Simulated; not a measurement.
# Sn5Se2S8: band edges up the ladder, part 2 of 4

Aim: the gap, band edges and levels at named points of Sn5Se2S8.

DFT PBE+D3(BJ), scalar-relativistic, plane waves, PAW.

## Step 3: A loose first relaxation

Contents of input.yaml:

```yaml
crystal:
  lattice:
    - [0.0, 0.0, -5.92284706]
    - [0.0, -6.36184518, 0.0]
    - [-9.18253257, 3.18092259, 0.0]
  atoms:
    - { symbol: Sn, position: [0.0, 0.8, 0.6] }
    - { symbol: Sn, position: [0.0, 0.4, 0.8] }
    - { symbol: Sn, position: [0.0, 0.6, 0.2] }
    - { symbol: Sn, position: [0.0, 0.2, 0.4] }
    - { symbol: Sn, position: [0.0, 0.0, 0.0] }
    - { symbol: Se, position: [0.75, 0.46666667, 0.6] }
    - { symbol: Se, position: [0.75, 0.06666667, 0.8] }
    - { symbol: S, position: [0.75, 0.26666667, 0.2] }
    - { symbol: S, position: [0.75, 0.86666667, 0.4] }
    - { symbol: S, position: [0.75, 0.66666667, 0.0] }
    - { symbol: S, position: [0.25, 0.53333333, 0.4] }
    - { symbol: S, position: [0.25, 0.13333333, 0.6] }
    - { symbol: S, position: [0.25, 0.33333333, 1.0] }
    - { symbol: S, position: [0.25, 0.93333333, 0.2] }
    - { symbol: S, position: [0.25, 0.73333333, 0.8] }
basis:
  ecutwfc: 420
kpoints:
  mp_grid: { grid: [4, 4, 4] }
hamiltonian:
  xc: pbe
  dispersion: d3bj
scf:
  occupations: { method: gaussian, width: 0.1 }
output:
  forces: true
  stress: true
  eigenvalues: true
relax:
  adjacent_minimum: "off"
  f_tol: 0.05
  max_steps: 80
  cell: { stress_tol: 0.5 }
```

Started as:

```console
> dft run input.yaml --threads 4 --pin off --max-ram 10240MiB --backend cpu --events-out ev --progress --plain --runs-dir out
```

The log of the run:

```text
Warning: RAYON_NUM_THREADS=4 ignored (pool sized by the plan → 4); use --threads N
Engine: dft, x86_64-unknown-linux-gnu
Pseudopotentials: kind: paw
Pseudopotential: Sn, paw, valence charge 14, recommended cutoff 420 eV (normal), Sn.paw
Pseudopotential: Se, paw, valence charge 16, recommended cutoff 420 eV (normal), Se.paw
Pseudopotential: S, paw, valence charge 6, recommended cutoff 420 eV (normal), S.paw
Functional definition: PBE
  parameter kappa = 0.804
  parameter beta = 0.06672455060314922
  exchange = pbe_x(kappa = kappa, mu = beta*pi^2/3)
  correlation = pbe_c(beta = beta)
Crystal: 15 atoms, lattice volume = 346.000 Å³
Basis set: ecut = 420 eV, 6767 PW (Γ), exchange–correlation on 80×90×144 points (8 copies of the dense FFT grid, shifted against one another)
Bands: 90, of which v1, the nominal top of the filled ones, is band 75 counted from 1 (74 counted from 0)
Symmetry: 2 space group operations
Space group: Cm (ITA 8), of the structure as read, at distance tolerance 7.0e-5 Å
k-points: 24 of 64 (time reversal used)
Non-local potential: Sn, projectors of the file, l = 0: 2, l = 1: 2, l = 2: 2, l = 3: 2
Non-local potential: Se, projectors of the file, l = 0: 2, l = 1: 2, l = 2: 3, l = 3: 1
Non-local potential: S, projectors of the file, l = 0: 2, l = 1: 2, l = 2: 2
PAW form: soft (Blöchl's): semilocal exchange-correlation on the pseudo side does not see the compensation charge
PAW one-centre angular grid: Sn, 590 points (default); XC on 64 Gauss nodes
PAW one-centre angular grid: Se, 590 points (default); XC on 64 Gauss nodes
PAW one-centre angular grid: S, 110 points (default); XC on 64 Gauss nodes
Initial density: superposition of atomic densities (neutral atoms: chi_scale 0, normalization atom), corrected by the library's trained network
Initial wavefunctions: pseudopotential atomic-orbital guess
Functional: x = pbe(κ = 0.804, μ = 0.2195149727645171), c = pbe(β = 0.06672455060314922)
SCF iter   1: F=—  HF=-48285.651513 eV  |F-HF|=—  |Δ(HF+E_count)|=         —  Δρ=1.18e-3  dr2=4.74e-3  ethr=1.77e-3  ⟨swp⟩=6.9  Hψ=8866  notcnv=0  defer=43
preconditioner: auto → Resta (q_TF=auto, 2.374 Å⁻¹)  ε∞=3.2  [insulator: Δε(μ)=1.270 eV  Ē_g=15.519 eV  σ=0.100 eV  W_gap=1.00  n_scr=88 (ndim 8)  ℏωp=22.8 eV  f_vac=0.029  D(μ)=0.00/eV (n_scr^D=0)  ε∞_Penn≈3.2]
SCF iter   2: F=—  HF=-48285.646740 eV  |F-HF|=—  |Δ(HF+E_count)|=   4.77e-3  Δρ=6.43e-4  dr2=1.10e-3  ethr=3.16e-6  ⟨swp⟩=2.0  Hψ=4296  notcnv=0  defer=49
SCF iter   3: F=—  HF=-48285.647230 eV  |F-HF|=—  |Δ(HF+E_count)|=   4.90e-4  Δρ=2.84e-4  dr2=1.75e-4  ethr=7.36e-7  ⟨swp⟩=2.6  Hψ=3582  notcnv=0  defer=49
SCF iter   4: F=—  HF=-48285.647373 eV  |F-HF|=—  |Δ(HF+E_count)|=   1.43e-4  Δρ=8.40e-5  dr2=1.66e-5  ethr=1.17e-7  ⟨swp⟩=2.0  Hψ=2641  notcnv=0  defer=49
SCF iter   5: F=—  HF=-48285.647715 eV  |F-HF|=—  |Δ(HF+E_count)|=   3.42e-4  Δρ=2.04e-5  dr2=2.88e-6  ethr=1.11e-8  ⟨swp⟩=2.0  Hψ=3483  notcnv=0  defer=49
SCF iter   6: F=—  HF=-48285.647714 eV  |F-HF|=—  |Δ(HF+E_count)|=   5.45e-7  Δρ=6.71e-6  dr2=2.39e-7  ethr=1.92e-9  ⟨swp⟩=2.0  Hψ=3723  notcnv=0  defer=49
SCF iter   7: F=-48285.647714 eV  HF=-48285.647714 eV  |F-HF|=5.73e-9  |Δ(HF+E_count)|=   1.59e-7  Δρ=2.84e-6  dr2=4.34e-8  ethr=6.67e-11  ⟨swp⟩=10.8  Hψ=10144  notcnv=0
SCF 1 converged in 7 iterations: F = -48285.647714 eV  dr2 = 4.34e-8
relax step   1: F+E_penalty+E_count = -48285.64771441 eV  Δ(F+E_penalty+E_count) = +0.000e0 eV  max|allowed force component| = 1.717e0 eV/Å  Δτ_max = 0.0000 Å  P = +2.314 GPa  Ω = 346.000 Å³  (7 SCF iters, dr2 threshold 1.00e-7 eV, accepted)
Crystal: 15 atoms, lattice volume = 352.091 Å³
Basis set: ecut = 420 eV, 6895 PW (Γ), exchange–correlation on 80×90×144 points (8 copies of the dense FFT grid, shifted against one another)
Initial density: handed on by an earlier stage of this run
Initial wavefunctions: those handed on with the density
iter 1 solved again at ethr=1.52e-4 eV; its pass at ethr=3.10e-3 eV (dr2=2.28e-1 eV) is discarded
SCF iter   1: F=—  HF=-48285.923913 eV  |F-HF|=—  |Δ(HF+E_count)|=         —  Δρ=8.26e-3  dr2=2.33e-1  ethr=1.52e-4  ⟨swp⟩=2.7  Hψ=11076  notcnv=0
preconditioner: auto → Resta (q_TF=auto, 2.367 Å⁻¹)  ε∞=3.2  [insulator: Δε(μ)=0.990 eV  Ē_g=15.309 eV  σ=0.100 eV  W_gap=1.00  n_scr=88 (ndim 8)  ℏωp=22.6 eV  f_vac=0.026  D(μ)=0.00/eV (n_scr^D=0)  ε∞_Penn≈3.2]
SCF iter   2: F=—  HF=-48285.858537 eV  |F-HF|=—  |Δ(HF+E_count)|=   6.54e-2  Δρ=3.64e-3  dr2=3.60e-2  ethr=1.52e-4  ⟨swp⟩=2.4  Hψ=3535  notcnv=0
SCF iter   3: F=—  HF=-48285.851135 eV  |F-HF|=—  |Δ(HF+E_count)|=   7.40e-3  Δρ=9.94e-4  dr2=5.11e-3  ethr=2.40e-5  ⟨swp⟩=2.0  Hψ=4290  notcnv=0
SCF iter   4: F=—  HF=-48285.851235 eV  |F-HF|=—  |Δ(HF+E_count)|=   9.98e-5  Δρ=3.72e-4  dr2=6.39e-4  ethr=3.40e-6  ⟨swp⟩=2.0  Hψ=3960  notcnv=0
SCF iter   5: F=—  HF=-48285.851555 eV  |F-HF|=—  |Δ(HF+E_count)|=   3.20e-4  Δρ=1.21e-4  dr2=7.83e-5  ethr=4.26e-7  ⟨swp⟩=2.0  Hψ=3960  notcnv=0
SCF iter   6: F=—  HF=-48285.851559 eV  |F-HF|=—  |Δ(HF+E_count)|=   3.30e-6  Δρ=4.28e-5  dr2=9.71e-6  ethr=5.22e-8  ⟨swp⟩=2.0  Hψ=3960  notcnv=0
SCF iter   7: F=—  HF=-48285.851565 eV  |F-HF|=—  |Δ(HF+E_count)|=   6.51e-6  Δρ=1.85e-5  dr2=3.11e-6  ethr=1.00e-9  ⟨swp⟩=9.2  Hψ=9799  notcnv=0
SCF iter   8: F=-48285.851566 eV  HF=-48285.851566 eV  |F-HF|=9.28e-9  |Δ(HF+E_count)|=   6.96e-7  Δρ=5.24e-6  dr2=1.77e-7  ethr=1.00e-9  ⟨swp⟩=5.3  Hψ=7812  notcnv=0
SCF 2 converged in 8 iterations: F = -48285.851566 eV  dr2 = 1.77e-7
relax step   2: F+E_penalty+E_count = -48285.85156572 eV  Δ(F+E_penalty+E_count) = -2.039e-1 eV  max|allowed force component| = 8.515e-1 eV/Å  Δτ_max = 0.1947 Å  P = -1.086 GPa  Ω = 352.091 Å³  energy of the carried Pulay correction = -1.634e-3 eV  (8 SCF iters, dr2 threshold 1.50e-6 eV, accepted)
Crystal: 15 atoms, lattice volume = 352.495 Å³
Basis set: ecut = 420 eV, 6899 PW (Γ), exchange–correlation on 80×90×144 points (8 copies of the dense FFT grid, shifted against one another)
iter 1 solved again at ethr=8.84e-5 eV; its pass at ethr=3.10e-3 eV (dr2=1.33e-1 eV) is discarded
SCF iter   1: F=—  HF=-48285.831300 eV  |F-HF|=—  |Δ(HF+E_count)|=         —  Δρ=5.67e-3  dr2=1.31e-1  ethr=8.84e-5  ⟨swp⟩=2.7  Hψ=10346  notcnv=0
preconditioner: auto → Resta (q_TF=auto, 2.366 Å⁻¹)  ε∞=3.2  [insulator: Δε(μ)=1.081 eV  Ē_g=15.319 eV  σ=0.100 eV  W_gap=1.00  n_scr=80 (ndim 8)  ℏωp=22.6 eV  f_vac=0.027  D(μ)=0.00/eV (n_scr^D=0)  ε∞_Penn≈3.2]
SCF iter   2: F=—  HF=-48285.794597 eV  |F-HF|=—  |Δ(HF+E_count)|=   3.67e-2  Δρ=2.59e-3  dr2=1.99e-2  ethr=8.75e-5  ⟨swp⟩=2.0  Hψ=3333  notcnv=0
SCF iter   3: F=—  HF=-48285.789276 eV  |F-HF|=—  |Δ(HF+E_count)|=   5.32e-3  Δρ=8.29e-4  dr2=4.48e-3  ethr=1.33e-5  ⟨swp⟩=2.0  Hψ=3199  notcnv=0
SCF iter   4: F=—  HF=-48285.788557 eV  |F-HF|=—  |Δ(HF+E_count)|=   7.19e-4  Δρ=2.59e-4  dr2=4.22e-4  ethr=2.99e-6  ⟨swp⟩=2.0  Hψ=3960  notcnv=0
SCF iter   5: F=—  HF=-48285.788641 eV  |F-HF|=—  |Δ(HF+E_count)|=   8.36e-5  Δρ=1.06e-4  dr2=4.47e-5  ethr=2.82e-7  ⟨swp⟩=2.0  Hψ=3960  notcnv=0
SCF iter   6: F=—  HF=-48285.788659 eV  |F-HF|=—  |Δ(HF+E_count)|=   1.87e-5  Δρ=4.10e-5  dr2=9.98e-6  ethr=2.98e-8  ⟨swp⟩=2.0  Hψ=2904  notcnv=0
SCF iter   7: F=-48285.788664 eV  HF=-48285.788663 eV  |F-HF|=4.20e-7  |Δ(HF+E_count)|=   3.76e-6  Δρ=1.23e-5  dr2=7.50e-7  ethr=1.00e-9  ⟨swp⟩=7.7  Hψ=11107  notcnv=0
SCF 3 converged in 7 iterations: F = -48285.788664 eV  dr2 = 7.50e-7
relax step   3: F+E_penalty+E_count = -48285.78866351 eV  Δ(F+E_penalty+E_count) = +6.290e-2 eV  max|allowed force component| = 1.131e0 eV/Å  Δτ_max = 0.1071 Å  P = -0.729 GPa  Ω = 352.495 Å³  energy of the carried Pulay correction = -1.742e-3 eV  (7 SCF iters, dr2 threshold 1.50e-6 eV, rejected (line search))
[... 14 lines left out ...]
relax step   4: F+E_penalty+E_count = -48285.95127127 eV  Δ(F+E_penalty+E_count) = -9.971e-2 eV  max|allowed force component| = 1.722e-1 eV/Å  Δτ_max = 0.0520 Å  P = -0.258 GPa  Ω = 349.837 Å³  energy of the carried Pulay correction = -1.033e-3 eV  (9 SCF iters, accepted)
[... 10 lines left out ...]
relax step   5: F+E_penalty+E_count = -48285.95770925 eV  Δ(F+E_penalty+E_count) = -6.438e-3 eV  max|allowed force component| = 4.255e-2 eV/Å  Δτ_max = 0.0115 Å  P = +0.076 GPa  Ω = 347.465 Å³  energy of the carried Pulay correction = -3.958e-4 eV  (5 SCF iters, dr2 threshold 1.50e-6 eV, accepted)
Initial wavefunctions: pseudopotential atomic-orbital guess (no wavefunctions were taken with the density)
iter 1 solved again at ethr=2.42e-7 eV; its pass at ethr=3.10e-3 eV (dr2=3.63e-4 eV) is discarded
SCF iter   1: F=—  HF=-48285.956257 eV  |F-HF|=—  |Δ(HF+E_count)|=         —  Δρ=1.47e-4  dr2=2.27e-6  ethr=2.42e-7  ⟨swp⟩=3.0  Hψ=14064  notcnv=0
preconditioner: auto → Resta (q_TF=auto, 2.372 Å⁻¹)  ε∞=3.2  [insulator: Δε(μ)=1.067 eV  Ē_g=15.393 eV  σ=0.100 eV  W_gap=1.00  n_scr=80 (ndim 8)  ℏωp=22.7 eV  f_vac=0.025  D(μ)=0.00/eV (n_scr^D=0)  ε∞_Penn≈3.2]
SCF iter   2: F=—  HF=-48285.957778 eV  |F-HF|=—  |Δ(HF+E_count)|=   1.52e-3  Δρ=7.44e-5  dr2=6.04e-7  ethr=1.52e-9  ⟨swp⟩=2.0  Hψ=3715  notcnv=0
SCF iter   3: F=—  HF=-48285.958188 eV  |F-HF|=—  |Δ(HF+E_count)|=   4.11e-4  Δρ=5.01e-6  dr2=9.50e-8  ethr=4.03e-10  ⟨swp⟩=2.0  Hψ=3097  notcnv=0
SCF iter   4: F=-48285.958189 eV  HF=-48285.958189 eV  |F-HF|=1.49e-7  |Δ(HF+E_count)|=   9.78e-7  Δρ=1.84e-6  dr2=7.43e-9  ethr=1.00e-11  ⟨swp⟩=6.4  Hψ=9448  notcnv=0
SCF 6 converged in 4 iterations: F = -48285.958189 eV  dr2 = 7.43e-9
relax step   6: F+E_penalty+E_count = -48285.95818926 eV  Δ(F+E_penalty+E_count) = -4.800e-4 eV  max|allowed force component| = 4.270e-2 eV/Å  Δτ_max = 0.0000 Å  P = +0.073 GPa  Ω = 347.465 Å³  stress off target by 1.13e-1 GPa  SCF on the basis re-selected at this cell (its energy is not comparable with the rows above)  (4 SCF iters)
basis re-selected at this cell: Δ(F+E_penalty+E_count) = -4.800e-4 eV, ΔP = -0.002 GPa vs the last step (what re-selecting the basis moved, of the pressure what is left beyond the Pulay correction that the steps carried, after the strain that the cell walked since its last selection, with what the two solves' SCF thresholds leave and, on support functions, any second-order correction that the steps lacked; it is no measure of the basis error at this ecutwfc). This SCF's stress stands 1.13e-1 GPa from its target on what of the cell is left free (relax.cell.stress_tol is 5.00e-1 GPa) and its largest allowed force component is 4.27e-2 eV/Å (relax.f_tol is 5.00e-2 eV/Å): within both
SCF converged after 4 iterations
Free energy (F): -48285.958189 eV
Harris-Foulkes:  -48285.958189 eV  (|F-HF|=1.49e-7)
Internal energy: -48285.958189 eV  (E = F + TS)
E sigma→0 (E₀):  -48285.958189 eV
Fermi energy:    7.662627 eV
--- Per-component energies (eV) ---
  E_band       = -1335.885267
  E_kinetic    = 2026.872948
  E_local      = -13038.863349  (includes V_loc(G=0)·N_el)
  E_nonlocal   = -1114.481110
  E_hartree    = 6790.485935
  E_xc         = -2888.974428
  E_vxc        = -1366.731894  (∫ρ·V_xc dr)
  E_paw        = -29336.036318  (= ΣΔE_a)
  E_vpaw       = -1423.650796  (= ΣTr[D̂ρ^β])
  E_aug_tail   = -0.001211  (compensation charges beyond the density's cutoff)
  E_ewald      = -10719.928272
  E_disp       = -5.032385  (pairwise vdW)
  E_smearing   = -0.000000  (= −TS)
  E_closure    = 0.000000  (closes the sum)
  Σ components = -48285.958189   (vs F -48285.958189, Δ=0.00e0)
--- Forces (eV/Å), atoms counted from 1 ---
  atom   1  Sn     0.02647191    -0.01527457     0.01125360
  atom   2  Sn    -0.02647191    -0.01527457     0.01125360
  atom   3  Sn    -0.00000000     0.00280914    -0.04269877
  atom   4  Sn     0.02269661     0.02107570    -0.00614352
  atom   5  Sn    -0.02269661     0.02107570    -0.00614352
  atom   6  Se     0.00552183    -0.00002534     0.01042940
  atom   7  Se    -0.00552183    -0.00002534     0.01042940
  atom   8  S     -0.00000000    -0.01010149    -0.00418346
  atom   9  S     -0.00669658     0.00127906     0.00063310
  atom  10  S      0.00669658     0.00127906     0.00063310
  atom  11  S      0.00668695    -0.00410857     0.00448030
  atom  12  S      0.00899108    -0.00005830     0.00870587
  atom  13  S     -0.00668695    -0.00410857     0.00448030
  atom  14  S      0.00000000     0.00151581    -0.01185280
  atom  15  S     -0.00899108    -0.00005830     0.00870587
  max |Σ_I F_I| component: 1.75e-5 eV/Å
--- Stress (GPa, compression-positive) ---
        0.085788      -0.000000       0.000000
       -0.000000       0.113203      -0.004185
        0.000000      -0.004185       0.021215
  P = ⅓ Tr σ = 0.0734 GPa (0.734 kbar)
--- Band table (eV; the first three rows and the last of 24) ---
  k-point 0: bands = ["-39.5729", "-39.5727", "-39.5726", "-39.5723", "-39.5597", "-39.5596", "-39.5565", "-39.5565", "-39.5513", "-39.5511", "-14.1131", "-14.1079", "-14.1018", "-14.1015", "-14.0646", "-14.0644", "-14.0566", "-14.0555", "-14.0492", "-14.0489", "-14.0259", "-14.0227", "-14.0223", "-14.0208", "-14.0207", "-14.0054", "-14.0050", "-14.0030", "-14.0030", "-13.9888", "-13.9863", "-13.9799", "-13.9791", "-13.9788", "-13.9783", "-6.7977", "-5.6306", "-5.6179", "-4.8302", "-4.7864", "-4.7561", "-4.3638", "-4.3298", "-4.2819", "-4.2543", "-0.0785", "-0.0612", "0.6494", "0.7087", "1.1459", "2.9779", "3.0757", "3.2895", "3.3347", "3.4955", "3.5162", "3.7039", "3.7167", "4.1697", "4.2415", "5.2501", "5.2708", "5.4353", "5.4647", "5.4659", "5.5750", "5.6836", "5.7365", "6.2363", "6.2391", "6.5314", "6.5567", "6.6718", "6.7154", "7.0340", "8.5495", "8.7408", "8.7693", "9.2642", "9.2683", "10.4528", "12.1809", "12.1843", "12.7693", "12.7900", "12.8330", "12.8667", "12.9505", "12.9705", "13.1374"]
  k-point 1: bands = ["-39.5729", "-39.5727", "-39.5726", "-39.5723", "-39.5597", "-39.5596", "-39.5565", "-39.5565", "-39.5513", "-39.5511", "-14.1265", "-14.1039", "-14.0930", "-14.0890", "-14.0760", "-14.0681", "-14.0608", "-14.0573", "-14.0475", "-14.0403", "-14.0330", "-14.0230", "-14.0185", "-14.0182", "-14.0091", "-14.0080", "-14.0061", "-14.0033", "-14.0003", "-13.9995", "-13.9907", "-13.9812", "-13.9779", "-13.9769", "-13.9755", "-6.7173", "-6.1044", "-5.1116", "-4.9344", "-4.7745", "-4.5593", "-4.4369", "-4.4013", "-4.3531", "-4.2290", "-0.2000", "0.0494", "0.1876", "1.0149", "1.2241", "2.7695", "3.0905", "3.3878", "3.4886", "3.5480", "3.7504", "3.8459", "3.9945", "4.1518", "4.1840", "4.6577", "5.1252", "5.3180", "5.5047", "5.5505", "5.7670", "5.7780", "5.8192", "5.9791", "6.1317", "6.2576", "6.4723", "6.6930", "6.8630", "7.0916", "8.6242", "8.6989", "8.9653", "9.0795", "9.5739", "10.8832", "11.7794", "11.9345", "12.1995", "12.2829", "12.3901", "12.5056", "13.0432", "13.1919", "13.2800"]
  k-point 2: bands = ["-39.5729", "-39.5727", "-39.5726", "-39.5723", "-39.5597", "-39.5596", "-39.5565", "-39.5565", "-39.5513", "-39.5511", "-14.1327", "-14.0959", "-14.0940", "-14.0787", "-14.0779", "-14.0711", "-14.0710", "-14.0544", "-14.0510", "-14.0368", "-14.0344", "-14.0163", "-14.0139", "-14.0131", "-14.0124", "-14.0104", "-14.0103", "-14.0025", "-14.0014", "-13.9978", "-13.9976", "-13.9798", "-13.9795", "-13.9762", "-13.9742", "-6.4853", "-6.4764", "-4.9975", "-4.6888", "-4.6763", "-4.6296", "-4.6018", "-4.3810", "-4.3333", "-4.3256", "-0.1591", "-0.1444", "0.1006", "1.0810", "1.2987", "2.6831", "3.2675", "3.2758", "3.5112", "3.5180", "4.0309", "4.0797", "4.1179", "4.4132", "4.5126", "4.5197", "4.8140", "4.9099", "5.2160", "5.2196", "5.6423", "5.6636", "5.8042", "6.1593", "6.2097", "6.2964", "6.6083", "6.6880", "6.9242", "7.1353", "8.4970", "8.6828", "8.7456", "9.6101", "9.6953", "11.2154", "11.5917", "11.6753", "11.7832", "11.7842", "12.6568", "12.7238", "12.7310", "12.7618", "13.6135"]
  k-point 23: bands = ["-39.5729", "-39.5729", "-39.5724", "-39.5724", "-39.5596", "-39.5596", "-39.5565", "-39.5565", "-39.5512", "-39.5512", "-14.1283", "-14.1268", "-14.1007", "-14.0966", "-14.0960", "-14.0481", "-14.0456", "-14.0415", "-14.0366", "-14.0361", "-14.0345", "-14.0344", "-14.0228", "-14.0212", "-14.0207", "-14.0066", "-14.0054", "-14.0006", "-13.9971", "-13.9851", "-13.9846", "-13.9809", "-13.9799", "-13.9763", "-13.9759", "-5.9442", "-5.6944", "-5.6392", "-5.0467", "-5.0452", "-4.8442", "-4.7373", "-4.5983", "-4.4521", "-4.4196", "0.0869", "0.1146", "0.9957", "1.0671", "1.3929", "2.3242", "2.3265", "3.3820", "3.4254", "3.7313", "4.2806", "4.3077", "4.5118", "4.5435", "5.0340", "5.0512", "5.0767", "5.0989", "5.2692", "5.3302", "5.6255", "6.0371", "6.0452", "6.1113", "6.2043", "6.2237", "6.2690", "6.3438", "6.3506", "6.5452", "8.4196", "8.4226", "9.0319", "9.3705", "9.4430", "11.6150", "11.6206", "11.9095", "12.0800", "12.0886", "12.4331", "12.4623", "13.0395", "13.0521", "13.0994"]
--- Relaxed structure (5 steps of the walk, 4 accepted, 1 SCFs on fresh bases) ---
  F+E_penalty+E_count = -48285.95818926 eV   max|allowed force component| = 4.270e-2 eV/Å   (the final SCF, on the basis selected at the relaxed cell)
  cell:  # Å, volume = 347.4652 Å³
    - [1.7706289615771723e-18, -0.0008600496594718517, -5.861919448402682]
    - [-5.166810691874324e-18, -6.40745987735279, -0.000923796060449287]
    - [-9.250933047869475, 3.203729938676395, 0.0004618980302246463]
  atoms:
    - { symbol: Sn, position: [0.004047862781742168, 0.8008015191592914, 0.5975821149848988] }
    - { symbol: Sn, position: [0.00404786278174217, 0.4032194041743926, 0.8024178850151014] }
    - { symbol: Sn, position: [0.0004409714290654531, 0.5988756307852288, 0.2] }
    - { symbol: Sn, position: [0.0037684229667241374, 0.1975399134082389, 0.39776268150514343] }
    - { symbol: Sn, position: [0.0037684229667241387, -0.0002227680969045464, 0.0022373184948565666] }
    - { symbol: Se, position: [0.7267294532751523, 0.4660626255997788, 0.5984883217863214] }
    - { symbol: Se, position: [0.7267294532751521, 0.06757430381345733, 0.8015116782136786] }
    - { symbol: S, position: [0.7520522157031944, 0.2655607694422677, 0.2] }
    - { symbol: S, position: [0.75235334798963, 0.8654191151904475, 0.3967550544734456] }
    - { symbol: S, position: [0.75235334798963, 0.6686640607170018, 0.00324494552655433] }
    - { symbol: S, position: [0.2547863462890489, 0.5330775592138873, 0.3991264288481935] }
    - { symbol: S, position: [0.2541789011990391, 0.1334265784022029, 0.5998839647334198] }
    - { symbol: S, position: [0.2547863462890489, 0.33395113036569374, 1.0008735711518066] }
    - { symbol: S, position: [0.25577814386506637, 0.9325075441562328, 0.2] }
    - { symbol: S, position: [0.254178901199039, 0.733542613668783, 0.8001160352665803] }
```

Wall time 2.6 min (4 threads of AMD EPYC 7R43 (Zen 3), shared host); peak memory 1.3 GiB.

The steps of the relaxation:

```csv
step,E - E(step 1) (eV/cell),largest force component (eV/Å),pressure (GPa),volume (Å³)
1,0.0000,1.7166,2.31,346.00
2,-0.2039,0.8515,-1.09,352.09
3,-0.1410,1.1314,-0.73,352.50
4,-0.3036,0.1722,-0.26,349.84
5,-0.3100,0.0425,0.08,347.47
6,-0.3105,0.0427,0.07,347.47
```

Step 1 is the start. Step 6 repeats the geometry before it on a plane-wave basis chosen anew for that cell, so its energy need not be comparable with the rows above. Step 3 was tried and not accepted.

Lengths and angles in the start's conventional setting:

|  | before | after | change |
| --- | --- | --- | --- |
| a (Å) | 6.362 | 6.407 | +0.7 % |
| b (Å) | 18.365 | 18.502 | +0.7 % |
| c (Å) | 5.923 | 5.862 | -1.0 % |
| β (°) | 90.00 | 89.98 | 0.0 % |
| volume (Å³/atom) | 23.07 | 23.16 | +0.4 % |
| shortest distance (Å) | 2.586 | 2.567 | -0.8 % |
| space group (0.01 Å) | Cm | Cm | same |

The run keeps the 2 symmetry operations of the start, so it could not have lowered the symmetry.

(Continued in part 3 of 4.)
